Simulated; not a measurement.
# Be3Tl5: what a guessed cell relaxes into

Where does this trial cell of Be3Tl5 go when cell and atoms are let free?

Method: DFT PBE, scalar-relativistic, plane waves, PAW.

## (1) The system as given

It takes space group Pm-3m (No. 221, cubic). The conventional cell has a = 5.823 Å, b = 5.823 Å, c = 5.823 Å, α = 90.00°, β = 90.00°, γ = 90.00°. Around Be (site symmetry 4/mmm) lie 6 Tl at 2.91 Å. Around Tl (site symmetry 4/mmm) lie 4 Be at 2.91 Å and 2 Tl at 2.91 Å. Tl (site symmetry m-3m) has 6 Be at 2.91 Å as nearest neighbours. Around Tl (site symmetry m-3m) lie 6 Tl at 2.91 Å.

Structure file:

```cif
data_structure
_symmetry_space_group_name_H-M 'P 1'
_symmetry_Int_Tables_number 1
_cell_length_a 5.8230
_cell_length_b 5.8230
_cell_length_c 5.8230
_cell_angle_alpha 90.000
_cell_angle_beta 90.000
_cell_angle_gamma 90.000
_cell_volume 197.45
loop_
_atom_site_label
_atom_site_type_symbol
_atom_site_fract_x
_atom_site_fract_y
_atom_site_fract_z
_atom_site_occupancy
Be1 Be 0.50000 0.00000 0.00000 1
Be2 Be 0.00000 0.50000 0.00000 1
Be3 Be 0.00000 0.00000 0.50000 1
Tl1 Tl 0.00000 0.50000 0.50000 1
Tl2 Tl 0.50000 0.00000 0.50000 1
Tl3 Tl 0.50000 0.50000 0.00000 1
Tl4 Tl 0.00000 0.00000 0.00000 1
Tl5 Tl 0.50000 0.50000 0.50000 1
```

The cell is invented: random cell by space group and Wyckoff sites (Pm-3m, No. 221). Lengths come from tabulated atomic sizes and are only a guess.

## (2) The guess as it stands, on a coarse mesh

Contents of input.yaml:

```yaml
crystal:
  lattice:
    - [5.82304325, 0.0, 0.0]
    - [0.0, 5.82304325, 0.0]
    - [0.0, 0.0, 5.82304325]
  atoms:
    - { symbol: Be, position: [0.5, 0.0, 0.0] }
    - { symbol: Be, position: [0.0, 0.5, 0.0] }
    - { symbol: Be, position: [0.0, 0.0, 0.5] }
    - { symbol: Tl, position: [0.0, 0.5, 0.5] }
    - { symbol: Tl, position: [0.5, 0.0, 0.5] }
    - { symbol: Tl, position: [0.5, 0.5, 0.0] }
    - { symbol: Tl, position: [0.0, 0.0, 0.0] }
    - { symbol: Tl, position: [0.5, 0.5, 0.5] }
basis:
  ecutwfc: 420
kpoints:
  mp_grid: { grid: [4, 4, 4] }
hamiltonian:
  xc: pbe
scf:
  occupations: { method: gaussian, width: 0.1 }
  lower_state_search: "off"
output:
  forces: true
  stress: true
  eigenvalues: true
```

Run with:

```
$ dft run input.yaml --threads 1 --pin off --max-ram 2560MiB --backend cpu --events-out ev --progress --plain --runs-dir out
```

The program printed:

```text
[... 32 lines left out ...]
SCF 1 converged in 7 iterations: F = -57492.394006 eV  dr2 = 2.11e-9
SCF converged after 7 iterations
Free energy (F): -57492.394006 eV
Harris-Foulkes:  -57492.394006 eV  (|F-HF|=6.33e-10)
Internal energy: -57492.359192 eV  (E = F + TS)
E sigma→0 (E₀):  -57492.376599 eV
Entropy (-TS):   -0.034814 eV (-4.352 meV/atom)
Fermi energy:    8.067944 eV
--- Per-component energies (eV) ---
  E_band       = -89.412031
  E_kinetic    = 1713.864956
  E_local      = -5407.109716  (includes V_loc(G=0)·N_el)
  E_nonlocal   = 1599.633104
  E_hartree    = 2069.941838
  E_xc         = -1202.509085
  E_vxc        = -760.440380  (∫ρ·V_xc dr)
  E_paw        = -51003.784001  (= ΣΔE_a)
  E_vpaw       = -1375.246079  (= ΣTr[D̂ρ^β])
  E_aug_tail   = 0.000166  (compensation charges beyond the density's cutoff)
  E_ewald      = -5262.396454
  E_smearing   = -0.034814  (= −TS)
  E_closure    = 0.000000  (closes the sum)
  Σ components = -57492.394006   (vs F -57492.394006, Δ=0.00e0)
--- Forces (eV/Å), atoms counted from 1 ---
  atom   1  Be    -0.00000000    -0.00000000     0.00000000
  atom   2  Be    -0.00000000    -0.00000000    -0.00000000
  atom   3  Be    -0.00000000    -0.00000000     0.00000000
  atom   4  Tl     0.00000000     0.00000000    -0.00000000
  atom   5  Tl     0.00000000    -0.00000000     0.00000000
  atom   6  Tl     0.00000000    -0.00000000    -0.00000000
  atom   7  Tl    -0.00000000    -0.00000000     0.00000000
  atom   8  Tl     0.00000000    -0.00000000    -0.00000000
  max |Σ_I F_I| component: 8.95e-29 eV/Å
--- Stress (GPa, compression-positive) ---
       -0.542061       0.000000       0.000000
       -0.000000      -0.542061      -0.000000
        0.000000       0.000000      -0.542061
  P = ⅓ Tr σ = -0.5421 GPa (-5.421 kbar)
--- Band table (eV; the first three rows and the last of 10) ---
  k-point 0: bands = ["-4.7272", "-4.7272", "-4.1811", "-4.1811", "-4.1811", "-4.0567", "-3.5439", "-3.5439", "-3.3841", "-3.3841", "-3.3841", "-3.3306", "-3.3295", "-3.3295", "-3.3295", "-3.2817", "-3.2817", "-3.1725", "-3.1725", "-3.1725", "-3.1270", "-3.1270", "-3.1270", "-2.7799", "-2.7799", "-1.5245", "2.0344", "2.7582", "2.7582", "4.8708", "4.8708", "4.8708", "6.0947", "7.8179", "7.8179", "7.8179", "7.9166", "7.9166", "7.9166", "8.4093", "8.4093", "10.5401", "10.5401", "10.5401"]
  k-point 1: bands = ["-4.7264", "-4.5943", "-4.1789", "-4.1168", "-4.1168", "-3.9565", "-3.5235", "-3.5159", "-3.3866", "-3.3715", "-3.3715", "-3.3638", "-3.3638", "-3.3513", "-3.3295", "-3.2995", "-3.2831", "-3.2015", "-3.2015", "-3.1685", "-3.1675", "-3.1675", "-3.1309", "-2.9833", "-2.7855", "-1.2936", "1.1850", "2.4417", "2.8145", "4.9663", "5.1881", "5.1881", "6.5815", "6.6624", "7.2367", "7.2367", "8.1572", "8.1785", "8.1785", "9.4311", "10.0222", "10.0222", "10.3241", "10.3489"]
  k-point 2: bands = ["-4.7256", "-4.4776", "-4.1767", "-4.0362", "-4.0362", "-3.6351", "-3.5177", "-3.4753", "-3.4438", "-3.4438", "-3.3891", "-3.3852", "-3.3798", "-3.3372", "-3.3372", "-3.3294", "-3.3144", "-3.2841", "-3.2200", "-3.2200", "-3.2106", "-3.2106", "-3.1635", "-3.1360", "-2.7910", "-0.8394", "0.1457", "2.5901", "2.8776", "4.2494", "5.8683", "5.8683", "6.1179", "6.3075", "6.3075", "8.0248", "8.3786", "8.9273", "8.9273", "9.0828", "9.0828", "10.1571", "10.2963", "12.3811"]
  k-point 9: bands = ["-4.0041", "-4.0041", "-3.8371", "-3.8371", "-3.8371", "-3.6531", "-3.6531", "-3.6531", "-3.4961", "-3.4961", "-3.4961", "-3.4800", "-3.4800", "-3.4800", "-3.4168", "-3.3853", "-3.3853", "-3.3441", "-3.3441", "-3.3441", "-3.2409", "-3.2409", "-3.2106", "-3.2106", "-3.2106", "0.5412", "1.3241", "1.3241", "1.3241", "1.7194", "3.9589", "3.9589", "3.9589", "11.4022", "11.4022", "11.4022", "11.4768", "11.4768", "11.9283", "11.9283", "11.9283", "12.0135", "12.0135", "12.0135"]
```

It took 2.8 s on 1 thread of INTEL XEON PLATINUM 8581C at 2.30GHz (Emerald Rapids), shared host; peak memory 0.45 GiB.

The probe gives pressure -0.5 GPa, largest force 0.00 eV/Å, gap on this mesh none (metal). A guess like this is first relaxed loosely on the coarse mesh.

## (3) Coarse relaxation

input.yaml, as its differences from that of step 2:

```diff
@@ -27 +27,6 @@
   eigenvalues: true
+relax:
+  adjacent_minimum: "off"
+  f_tol: 0.04
+  max_steps: 70
+  cell: { stress_tol: 0.4 }
```

Run with:

```
$ dft run input.yaml --threads 1 --pin off --max-ram 2560MiB --backend cpu --events-out ev --progress --plain --runs-dir out
```

The program printed:

```text
Warning: RAYON_NUM_THREADS=1 ignored (pool sized by the plan → 1); use --threads N
Engine: dft, x86_64-unknown-linux-gnu
Pseudopotentials: kind: paw
Pseudopotential: Be, paw, valence charge 2, recommended cutoff 420 eV (normal), Be.paw
Pseudopotential: Tl, paw, valence charge 13, recommended cutoff 420 eV (normal), Tl.paw
Functional definition: PBE
  parameter kappa = 0.804
  parameter beta = 0.06672455060314922
  exchange = pbe_x(kappa = kappa, mu = beta*pi^2/3)
  correlation = pbe_c(beta = beta)
Crystal: 8 atoms, lattice volume = 197.447 Å³
Basis set: ecut = 420 eV, 3887 PW (Γ), exchange–correlation on 80×80×80 points (8 copies of the dense FFT grid, shifted against one another)
Bands: 44, of which v1, the nominal top of the filled ones, is band 36 counted from 1 (35 counted from 0)
Symmetry: 48 space group operations
Space group: Pm-3m (ITA 221), of the structure as read, at distance tolerance 5.8e-5 Å
k-points: 10 of 64
Non-local potential: Be, projectors of the file, l = 0: 2, l = 1: 2, l = 2: 1
Non-local potential: Tl, projectors of the file, l = 0: 2, l = 1: 2, l = 2: 2, l = 3: 1
PAW form: soft (Blöchl's): semilocal exchange-correlation on the pseudo side does not see the compensation charge
PAW one-centre angular grid: Be, 110 points (default); XC on 64 Gauss nodes
PAW one-centre angular grid: Tl, 590 points (default); XC on 64 Gauss nodes
Initial density: superposition of atomic densities (neutral atoms: chi_scale 0, normalization atom), corrected by the library's trained network
Initial wavefunctions: pseudopotential atomic-orbital guess
Functional: x = pbe(κ = 0.804, μ = 0.2195149727645171), c = pbe(β = 0.06672455060314922)
SCF iter   1: F=—  HF=-57492.400255 eV  |F-HF|=—  |Δ(HF+E_count)|=         —  Δρ=2.42e-3  dr2=6.02e-2  ethr=1.77e-3  ⟨swp⟩=8.0  Hψ=1918  notcnv=0
preconditioner: auto → Kerker (q_TF=auto, 2.301 Å⁻¹)  [metal: Δε(μ)=0.052 eV  Ē_g=11.317 eV  σ=0.100 eV  W_gap=0.29  n_scr=32 (ndim 8)  ℏωp=22.3 eV  f_vac=0.000  D(μ)=6.49/eV (n_scr^D=56)]
SCF iter   2: F=—  HF=-57492.396214 eV  |F-HF|=—  |Δ(HF+E_count)|=   4.04e-3  Δρ=1.29e-3  dr2=1.73e-2  ethr=8.48e-5  ⟨swp⟩=1.0  Hψ=520  notcnv=0
SCF iter   3: F=—  HF=-57492.393849 eV  |F-HF|=—  |Δ(HF+E_count)|=   2.36e-3  Δρ=3.07e-4  dr2=8.66e-4  ethr=2.44e-5  ⟨swp⟩=2.0  Hψ=457  notcnv=0
SCF iter   4: F=—  HF=-57492.393776 eV  |F-HF|=—  |Δ(HF+E_count)|=   7.25e-5  Δρ=1.19e-4  dr2=3.20e-5  ethr=1.22e-6  ⟨swp⟩=2.0  Hψ=493  notcnv=0
SCF iter   5: F=—  HF=-57492.394005 eV  |F-HF|=—  |Δ(HF+E_count)|=   2.29e-4  Δρ=2.52e-5  dr2=1.92e-6  ethr=4.50e-8  ⟨swp⟩=2.0  Hψ=520  notcnv=0
SCF iter   6: F=—  HF=-57492.394006 eV  |F-HF|=—  |Δ(HF+E_count)|=   4.32e-7  Δρ=8.11e-6  dr2=1.21e-7  ethr=2.71e-9  ⟨swp⟩=2.0  Hψ=470  notcnv=0
SCF iter   7: F=-57492.394006 eV  HF=-57492.394006 eV  |F-HF|=6.33e-10  |Δ(HF+E_count)|=   5.88e-8  Δρ=1.10e-6  dr2=2.11e-9  ethr=1.41e-10  ⟨swp⟩=8.4  Hψ=1762  notcnv=0
SCF 1 converged in 7 iterations: F = -57492.394006 eV  dr2 = 2.11e-9
relax step   1: F+E_penalty+E_count = -57492.39400573 eV  Δ(F+E_penalty+E_count) = +0.000e0 eV  max|allowed force component| = 8.047e-29 eV/Å  Δτ_max = 0.0000 Å  P = -0.542 GPa  Ω = 197.447 Å³  (7 SCF iters, dr2 threshold 1.00e-7 eV, accepted)
Crystal: 8 atoms, lattice volume = 192.283 Å³
Basis set: ecut = 420 eV, 3791 PW (Γ), exchange–correlation on 80×80×80 points (8 copies of the dense FFT grid, shifted against one another)
Initial density: handed on by an earlier stage of this run
Initial wavefunctions: those handed on with the density
iter 1 solved again at ethr=5.56e-6 eV; its pass at ethr=3.10e-3 eV (dr2=3.95e-3 eV) is discarded
SCF iter   1: F=—  HF=-57492.402735 eV  |F-HF|=—  |Δ(HF+E_count)|=         —  Δρ=1.01e-3  dr2=3.77e-3  ethr=5.56e-6  ⟨swp⟩=1.2  Hψ=2001  notcnv=0
preconditioner: auto → Kerker (q_TF=auto, 2.311 Å⁻¹)  [metal: Δε(μ)=0.093 eV  Ē_g=11.341 eV  σ=0.100 eV  W_gap=0.46  n_scr=32 (ndim 8)  ℏωp=22.6 eV  f_vac=0.000  D(μ)=7.66/eV (n_scr^D=80)]
SCF iter   2: F=—  HF=-57492.401796 eV  |F-HF|=—  |Δ(HF+E_count)|=   9.39e-4  Δρ=5.86e-4  dr2=1.10e-3  ethr=5.30e-6  ⟨swp⟩=2.2  Hψ=750  notcnv=0
SCF iter   3: F=—  HF=-57492.401495 eV  |F-HF|=—  |Δ(HF+E_count)|=   3.01e-4  Δρ=1.23e-4  dr2=5.16e-5  ethr=1.55e-6  ⟨swp⟩=3.0  Hψ=798  notcnv=0
SCF iter   4: F=—  HF=-57492.401593 eV  |F-HF|=—  |Δ(HF+E_count)|=   9.82e-5  Δρ=2.23e-5  dr2=2.21e-6  ethr=7.26e-8  ⟨swp⟩=2.0  Hψ=529  notcnv=0
SCF iter   5: F=-57492.401593 eV  HF=-57492.401593 eV  |F-HF|=2.94e-8  |Δ(HF+E_count)|=   1.60e-7  Δρ=4.37e-6  dr2=3.68e-8  ethr=1.03e-9  ⟨swp⟩=6.1  Hψ=1685  notcnv=0
SCF 2 converged in 5 iterations: F = -57492.401593 eV  dr2 = 3.68e-8
relax step   2: F+E_penalty+E_count = -57492.40159299 eV  Δ(F+E_penalty+E_count) = -7.587e-3 eV  max|allowed force component| = 1.148e-29 eV/Å  Δτ_max = 0.0000 Å  P = +0.173 GPa  Ω = 192.283 Å³  energy of the carried Pulay correction = +1.365e-3 eV  (5 SCF iters, dr2 threshold 7.35e-7 eV, accepted)
Initial wavefunctions: pseudopotential atomic-orbital guess (no wavefunctions were taken with the density)
iter 1 solved again at ethr=4.96e-7 eV; its pass at ethr=3.10e-3 eV (dr2=3.52e-4 eV) is discarded
SCF iter   1: F=—  HF=-57492.400121 eV  |F-HF|=—  |Δ(HF+E_count)|=         —  Δρ=4.03e-5  dr2=6.18e-7  ethr=4.96e-7  ⟨swp⟩=3.1  Hψ=3033  notcnv=0
preconditioner: auto → Kerker (q_TF=auto, 2.311 Å⁻¹)  [metal: Δε(μ)=0.098 eV  Ē_g=11.370 eV  σ=0.100 eV  W_gap=0.48  n_scr=32 (ndim 8)  ℏωp=22.6 eV  f_vac=0.000  D(μ)=7.57/eV (n_scr^D=80)]
SCF iter   2: F=—  HF=-57492.400229 eV  |F-HF|=—  |Δ(HF+E_count)|=   1.08e-4  Δρ=2.08e-5  dr2=1.47e-7  ethr=8.70e-10  ⟨swp⟩=2.2  Hψ=823  notcnv=0
SCF iter   3: F=—  HF=-57492.400229 eV  |F-HF|=—  |Δ(HF+E_count)|=   2.69e-7  Δρ=3.51e-6  dr2=1.15e-8  ethr=2.07e-10  ⟨swp⟩=2.0  Hψ=798  notcnv=0
SCF iter   4: F=-57492.400229 eV  HF=-57492.400229 eV  |F-HF|=3.42e-10  |Δ(HF+E_count)|=   9.60e-9  Δρ=5.79e-7  dr2=9.35e-10  ethr=7.21e-12  ⟨swp⟩=5.8  Hψ=1585  notcnv=0
SCF 3 converged in 4 iterations: F = -57492.400229 eV  dr2 = 9.35e-10
relax step   3: F+E_penalty+E_count = -57492.40022943 eV  Δ(F+E_penalty+E_count) = +1.364e-3 eV  max|allowed force component| = 1.595e-29 eV/Å  Δτ_max = 0.0000 Å  P = +0.171 GPa  Ω = 192.283 Å³  stress off target by 1.71e-1 GPa  SCF on the basis re-selected at this cell (its energy is not comparable with the rows above)  (4 SCF iters)
basis re-selected at this cell: Δ(F+E_penalty+E_count) = +1.364e-3 eV, ΔP = -0.002 GPa vs the last step (what re-selecting the basis moved, of the pressure what is left beyond the Pulay correction that the steps carried, after the strain that the cell walked since its last selection, with what the two solves' SCF thresholds leave and, on support functions, any second-order correction that the steps lacked; it is no measure of the basis error at this ecutwfc). This SCF's stress stands 1.71e-1 GPa from its target on what of the cell is left free (relax.cell.stress_tol is 4.00e-1 GPa) and its largest allowed force component is 1.59e-29 eV/Å (relax.f_tol is 4.00e-2 eV/Å): within both
SCF converged after 4 iterations
Free energy (F): -57492.400229 eV
Harris-Foulkes:  -57492.400229 eV  (|F-HF|=3.42e-10)
Internal energy: -57492.362366 eV  (E = F + TS)
E sigma→0 (E₀):  -57492.381298 eV
Entropy (-TS):   -0.037864 eV (-4.733 meV/atom)
Fermi energy:    8.404717 eV
--- Per-component energies (eV) ---
  E_band       = -69.797708
  E_kinetic    = 1716.120204
  E_local      = -5334.733093  (includes V_loc(G=0)·N_el)
  E_nonlocal   = 1599.396458
  E_hartree    = 2043.549512
  E_xc         = -1203.224698
  E_vxc        = -761.510117  (∫ρ·V_xc dr)
  E_paw        = -51004.382117  (= ΣΔE_a)
  E_vpaw       = -1376.170975  (= ΣTr[D̂ρ^β])
  E_aug_tail   = 0.000169  (compensation charges beyond the density's cutoff)
  E_ewald      = -5309.088800
  E_smearing   = -0.037864  (= −TS)
  E_closure    = 0.000000  (closes the sum)
  Σ components = -57492.400229   (vs F -57492.400229, Δ=0.00e0)
--- Forces (eV/Å), atoms counted from 1 ---
  atom   1  Be     0.00000000     0.00000000    -0.00000000
  atom   2  Be     0.00000000    -0.00000000     0.00000000
  atom   3  Be    -0.00000000     0.00000000     0.00000000
  atom   4  Tl     0.00000000     0.00000000     0.00000000
  atom   5  Tl     0.00000000    -0.00000000    -0.00000000
  atom   6  Tl     0.00000000    -0.00000000     0.00000000
  atom   7  Tl    -0.00000000    -0.00000000     0.00000000
  atom   8  Tl    -0.00000000     0.00000000    -0.00000000
  max |Σ_I F_I| component: 7.03e-30 eV/Å
--- Stress (GPa, compression-positive) ---
        0.171000      -0.000000      -0.000000
       -0.000000       0.171000      -0.000000
       -0.000000      -0.000000       0.171000
  P = ⅓ Tr σ = 0.1710 GPa (1.710 kbar)
--- Band table (eV; the first three rows and the last of 10) ---
  k-point 0: bands = ["-4.5090", "-4.5090", "-3.9362", "-3.9362", "-3.9362", "-3.8253", "-3.2736", "-3.2736", "-3.1020", "-3.1020", "-3.1020", "-3.0377", "-3.0351", "-3.0351", "-3.0351", "-3.0010", "-3.0010", "-2.8800", "-2.8800", "-2.8800", "-2.8185", "-2.8185", "-2.8185", "-2.4537", "-2.4537", "-1.3514", "2.3221", "3.0830", "3.0830", "5.0793", "5.0793", "5.0793", "6.5437", "8.1019", "8.1019", "8.1019", "8.1965", "8.1965", "8.1965", "8.8327", "8.8327", "10.8915", "10.8915", "10.8915"]
  k-point 1: bands = ["-4.5080", "-4.3700", "-3.9338", "-3.8675", "-3.8675", "-3.7156", "-3.2503", "-3.2432", "-3.1048", "-3.0824", "-3.0824", "-3.0774", "-3.0774", "-3.0605", "-3.0351", "-3.0216", "-3.0025", "-2.9102", "-2.9102", "-2.8767", "-2.8648", "-2.8648", "-2.8218", "-2.6697", "-2.4598", "-1.1154", "1.4188", "2.7391", "3.1396", "5.3332", "5.4067", "5.4067", "6.8829", "6.9804", "7.5053", "7.5053", "8.4698", "8.4698", "8.5520", "9.8387", "10.3620", "10.3620", "10.7339", "10.7465"]
  k-point 2: bands = ["-4.5071", "-4.2511", "-3.9313", "-3.7810", "-3.7810", "-3.3635", "-3.2419", "-3.1993", "-3.1598", "-3.1598", "-3.1076", "-3.0973", "-3.0947", "-3.0466", "-3.0466", "-3.0407", "-3.0351", "-3.0033", "-2.9392", "-2.9392", "-2.9058", "-2.9058", "-2.8730", "-2.8256", "-2.4660", "-0.6441", "0.3355", "2.8820", "3.2031", "4.5969", "6.1100", "6.1100", "6.4313", "6.5505", "6.5505", "8.4420", "8.7832", "9.2454", "9.2454", "9.3937", "9.3937", "10.5186", "10.6628", "12.8034"]
  k-point 9: bands = ["-3.7428", "-3.7428", "-3.5657", "-3.5657", "-3.5657", "-3.3833", "-3.3833", "-3.3833", "-3.2167", "-3.2167", "-3.2167", "-3.2016", "-3.2016", "-3.2016", "-3.1352", "-3.1086", "-3.1086", "-3.0516", "-3.0516", "-3.0516", "-2.9509", "-2.9509", "-2.9276", "-2.9276", "-2.9276", "0.7590", "1.5714", "1.5714", "1.5714", "1.9648", "4.1897", "4.1897", "4.1897", "11.7744", "11.7744", "11.7744", "11.8479", "11.8479", "12.3351", "12.3351", "12.3351", "12.3964", "12.3964", "12.3964"]
--- Relaxed structure (2 steps of the walk, 2 accepted, 1 SCFs on fresh bases) ---
  F+E_penalty+E_count = -57492.40022943 eV   max|allowed force component| = 1.595e-29 eV/Å   (the final SCF, on the basis selected at the relaxed cell)
  cell:  # Å, volume = 192.2829 Å³
    - [5.771830780479284, -4.49383653690355e-34, 3.2098832406453932e-34]
    - [-4.49383653690355e-34, 5.771830780479284, 0.0]
    - [-1.925929944387236e-34, 0.0, 5.771830780479284]
  atoms:
    - { symbol: Be, position: [0.5, -5.766222585552903e-47, -9.776438756575233e-47] }
    - { symbol: Be, position: [-1.9442919972977274e-45, 0.5, -9.776288388927165e-47] }
    - { symbol: Be, position: [-1.9442946700624374e-45, 2.5067406125454278e-48, 0.5] }
    - { symbol: Tl, position: [-5.806340783851387e-46, 0.5, 0.5] }
    - { symbol: Tl, position: [0.5, -3.785222837726769e-46, 0.5] }
    - { symbol: Tl, position: [0.5, 0.5, -3.7851693824325675e-46] }
    - { symbol: Tl, position: [-9.817022923881027e-46, 2.130729520663613e-46, 1.8299206471581615e-46] }
    - { symbol: Tl, position: [0.5, 0.5, 0.5] }
```

It took 9 s on 1 thread of INTEL XEON PLATINUM 8581C at 2.30GHz (Emerald Rapids), shared host; peak memory 0.47 GiB.

Step by step:

| step | energy from step 1 (eV/cell) | largest force component (eV/Å) | pressure (GPa) | volume (Å³) |
| --- | --- | --- | --- | --- |
| 1 | 0.0000 | 0.0000 | -0.54 | 197.45 |
| 2 | -0.0076 | 0.0000 | 0.17 | 192.28 |
| 3 | -0.0062 | 0.0000 | 0.17 | 192.28 |

Step 1 is the start. Step 3 repeats the geometry before it on a plane-wave basis chosen anew for that cell, so its energy need not be comparable with the rows above.

|  | before | after | change |
| --- | --- | --- | --- |
| a (Å) | 5.823 | 5.772 | -0.9 % |
| b (Å) | 5.823 | 5.772 | -0.9 % |
| c (Å) | 5.823 | 5.772 | -0.9 % |
| volume (Å³/atom) | 24.68 | 24.04 | -2.6 % |
| shortest distance (Å) | 2.912 | 2.886 | -0.9 % |
| space group (0.01 Å) | Pm-3m | Pm-3m | same |

The run keeps the 48 symmetry operations of the start, so it could not have lowered the symmetry.

[end of part 1 of 2]
